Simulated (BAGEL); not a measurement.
**doublet [AlF3]+: levels of theory compared**

We compute a comparison of 5 runs (UHF/STO-3G, ROHF/6-31G*, UHF/6-31G*, ROHF/6-311+G**, UHF/6-311+G**) of doublet [AlF3]+. 

The results are computed with BAGEL 1.2.2.

1 further run of the same task is left out (set aside as unsound or not needed).

**1. The system as given**

The species is [AlF3]+ (4 atoms), meant as a doublet with charge +1. As SMILES of the parent species, `[F][Al]([F])[F]`. The shape comes from GFN2-xTB, which is rough for such elements, and wasn't checked as a minimum. That shape belongs to the parent species and isn't relaxed for this state.

Bond lengths: Al1–F2 1.631 Å, Al1–F3 1.631 Å, Al1–F4 1.631 Å. Angles: F2–Al1–F3 120.0°, F2–Al1–F4 120.0°, F3–Al1–F4 120.0°.

**2. The energy at UHF/STO-3G (density fitting with qzvpp-jkfit) (run 1)**

Input file job.json:

```json
{ "bagel" : [

{
  "title" : "molecule",
  "basis" : "sto-3g",
  "df_basis" : "qzvpp-jkfit",
  "angstrom" : true,
  "geometry" : [
    { "atom" : "Al", "xyz" : [      -0.000200,      -0.000290,      -0.001260 ] },
    { "atom" : "F", "xyz" : [       1.630840,      -0.027090,       0.013490 ] },
    { "atom" : "F", "xyz" : [      -0.791540,       1.425990,      -0.016640 ] },
    { "atom" : "F", "xyz" : [      -0.839100,      -1.398610,       0.004400 ] }
  ]
},

{ "title" : "uhf", "charge" : 1, "nopen" : 1 },

{ "title" : "print", "file" : "orbitals.molden", "orbitals" : true }

]}
```

Started as:

```sh
BAGEL_NUM_THREADS=1 BAGEL job.json > job.out
```

Log:

```text
* using 1 threads per process

  ===============================================================
  ===============================================================

  *** Geometry ***

  { "atom" : "Al", "xyz" : [     -0.000378,     -0.000548,     -0.002381 ] },
  { "atom" : "F", "xyz" : [      3.081841,     -0.051193,      0.025492 ] },
  { "atom" : "F", "xyz" : [     -1.495794,      2.694731,     -0.031445 ] },
  { "atom" : "F", "xyz" : [     -1.585669,     -2.642990,      0.008315 ] },

  Number of auxiliary basis functions:      359

  Since a DF basis is specified, we compute 2- and 3-index integrals:
    o Being stored without compression. Storage requirement is 0.002 GB

  Number of basis functions:       24
  Number of electrons      :       40

    * METHOD: MOLECULE                             0.06

  *** Open-shell HF ***

  === Nuclear Repulsion ===
   159.3952553357

      * DIIS with orbital gradients will be used.

  === UHF iteration (sto-3g) ===
      0       -532.80178942          0.03596918           0.02
      1       -532.87135002          0.00524160           0.02
      2       -532.87273184          0.00083816           0.02
[... 67 lines of this table left out ...]
     70       -532.87282983          0.00000001           0.02
    * SCF iteration converged.

    * S^2 (UHF) is 0.7625

    * Permanent dipole moment:
           (   -0.000913,    -0.000735,     0.004685) a.u.

    * METHOD: UHF                                  1.14

    * METHOD: PRINT                                0.00

  ===============================================================
```

Run time: 1.4 s. Hardware: 1 thread of Arm Neoverse V2, shared host.

**3. The energy at ROHF/6-31G(d) (density fitting with qzvpp-jkfit, spherical functions) (run 2)**

Input file input.json:

```json
{ "bagel" : [

{
  "title" : "molecule",
  "basis" : "6-31gs.json",
  "df_basis" : "qzvpp-jkfit",
  "angstrom" : true,
  "geometry" : [
    { "atom" : "Al", "xyz" : [      -0.000200,      -0.000290,      -0.001260 ] },
    { "atom" : "F", "xyz" : [       1.630840,      -0.027090,       0.013490 ] },
    { "atom" : "F", "xyz" : [      -0.791540,       1.425990,      -0.016640 ] },
    { "atom" : "F", "xyz" : [      -0.839100,      -1.398610,       0.004400 ] }
  ]
},

{
  "title" : "rohf",
  "charge" : 1,
  "nopen" : 1
},

{
  "title" : "print",
  "file" : "orbitals.molden",
  "orbitals" : true
}

]}
```

The basis set 6-31G* is read from a file made from the Basis Set Exchange's data (not shown).

Started as:

```sh
BAGEL_NUM_THREADS=1 BAGEL input.json > input.out
```

Log:

```text
* using 1 threads per process

  ===============================================================
  ===============================================================

  *** Geometry ***

  { "atom" : "Al", "xyz" : [     -0.000378,     -0.000548,     -0.002381 ] },
  { "atom" : "F", "xyz" : [      3.081841,     -0.051193,      0.025492 ] },
  { "atom" : "F", "xyz" : [     -1.495794,      2.694731,     -0.031445 ] },
  { "atom" : "F", "xyz" : [     -1.585669,     -2.642990,      0.008315 ] },

  Number of auxiliary basis functions:      359

  Since a DF basis is specified, we compute 2- and 3-index integrals:
    o Being stored without compression. Storage requirement is 0.010 GB

  Number of basis functions:       60
  Number of electrons      :       40

    * METHOD: MOLECULE                             0.09

  *** Open-shell HF ***

  === Nuclear Repulsion ===
   159.3952553357

      * DIIS with orbital gradients will be used.

  === ROHF iteration (6-31gs.json) ===
      0       -539.69436530          0.04885469           0.05
      1       -539.81367908          0.02686987           0.05
      2       -539.84075603          0.01518356           0.05
[... 35 lines of this table left out ...]
     38       -539.85699546          0.00000001           0.05
    * SCF iteration converged.

    * S^2 (ROHF) is 0.7500

    * Permanent dipole moment:
           (    0.002491,     0.003213,     0.005447) a.u.

    * METHOD: ROHF                                 1.87

    * METHOD: PRINT                                0.01

  ===============================================================
```

Wall time 2.1 s (1 thread of Arm Neoverse V2, shared host).

Runs 3 to 4 aren't shown in full; the table further down has their settings and results.

**4. A single-point energy at UHF/6-311+G(d,p) (density fitting with qzvpp-jkfit) (run 5)**

Input file job.json:

```json
{ "bagel": [

{
  "title": "molecule",
  "basis": "6-311+gss.json",
  "df_basis": "qzvpp-jkfit",
  "angstrom": true,
  "geometry": [
    { "atom": "Al", "xyz": [      -0.000200,      -0.000290,      -0.001260 ] },
    { "atom": "F", "xyz": [       1.630840,      -0.027090,       0.013490 ] },
    { "atom": "F", "xyz": [      -0.791540,       1.425990,      -0.016640 ] },
    { "atom": "F", "xyz": [      -0.839100,      -1.398610,       0.004400 ] }
  ]
},

{ "title": "uhf", "charge": 1, "nopen": 1 },

{ "title": "print", "file": "orbitals.molden", "orbitals": true }

]}
```

The basis set 6-311+G** is read from a file made from the Basis Set Exchange's data (not shown).

Started as:

```sh
BAGEL_NUM_THREADS=1 BAGEL job.json > job.out
```

Log:

```text
* using 1 threads per process

  ===============================================================
  ===============================================================

  *** Geometry ***

  { "atom" : "Al", "xyz" : [     -0.000378,     -0.000548,     -0.002381 ] },
  { "atom" : "F", "xyz" : [      3.081841,     -0.051193,      0.025492 ] },
  { "atom" : "F", "xyz" : [     -1.495794,      2.694731,     -0.031445 ] },
  { "atom" : "F", "xyz" : [     -1.585669,     -2.642990,      0.008315 ] },

  Number of auxiliary basis functions:      359

  Since a DF basis is specified, we compute 2- and 3-index integrals:
    o Being stored without compression. Storage requirement is 0.026 GB

  Number of basis functions:       96
  Number of electrons      :       40

    * METHOD: MOLECULE                             0.11

  *** Open-shell HF ***

  === Nuclear Repulsion ===
   159.3952553357

      * DIIS with orbital gradients will be used.

  === UHF iteration (6-311+gss.json) ===
      0       -539.66541964          0.06386984           0.08
      1       -539.86544521          0.04227289           0.08
      2       -539.93500676          0.02471426           0.08
[... 35 lines of this table left out ...]
     38       -539.97360486          0.00000001           0.08
    * SCF iteration converged.

    * S^2 (UHF) is 0.8190

    * Permanent dipole moment:
           (    0.002469,     0.003192,     0.005464) a.u.

    * METHOD: UHF                                  3.36

    * METHOD: PRINT                                0.01

  ===============================================================
```

Run time: 3.9 s. Hardware: 1 thread of Arm Neoverse V2, shared host; peak memory 0.098 GiB.

**5. The series**

```csv
run,level,energy (Eh),⟨S²⟩,wall time
1,UHF/STO-3G (density fitting with qzvpp-jkfit),-532.872830,0.762,1.4 s
2,"ROHF/6-31G* (density fitting with qzvpp-jkfit, spherical functions)",-539.856995,0.750,2.1 s
3,"UHF/6-31G* (density fitting with qzvpp-jkfit, spherical functions)",-539.873103,0.803,2 s
4,ROHF/6-311+G** (density fitting with qzvpp-jkfit),-539.954605,0.750,4.5 s
5,UHF/6-311+G** (density fitting with qzvpp-jkfit),-539.973605,0.819,3.9 s
```

**6. Results**

```
           quantity          value
run 5: total energy  -539.97360 Eh
        run 5: ⟨S²⟩          0.819
```

In words: In run 1 the basis is minimal, so the values are rough. All runs together took 14 s, the longest 4.5 s.
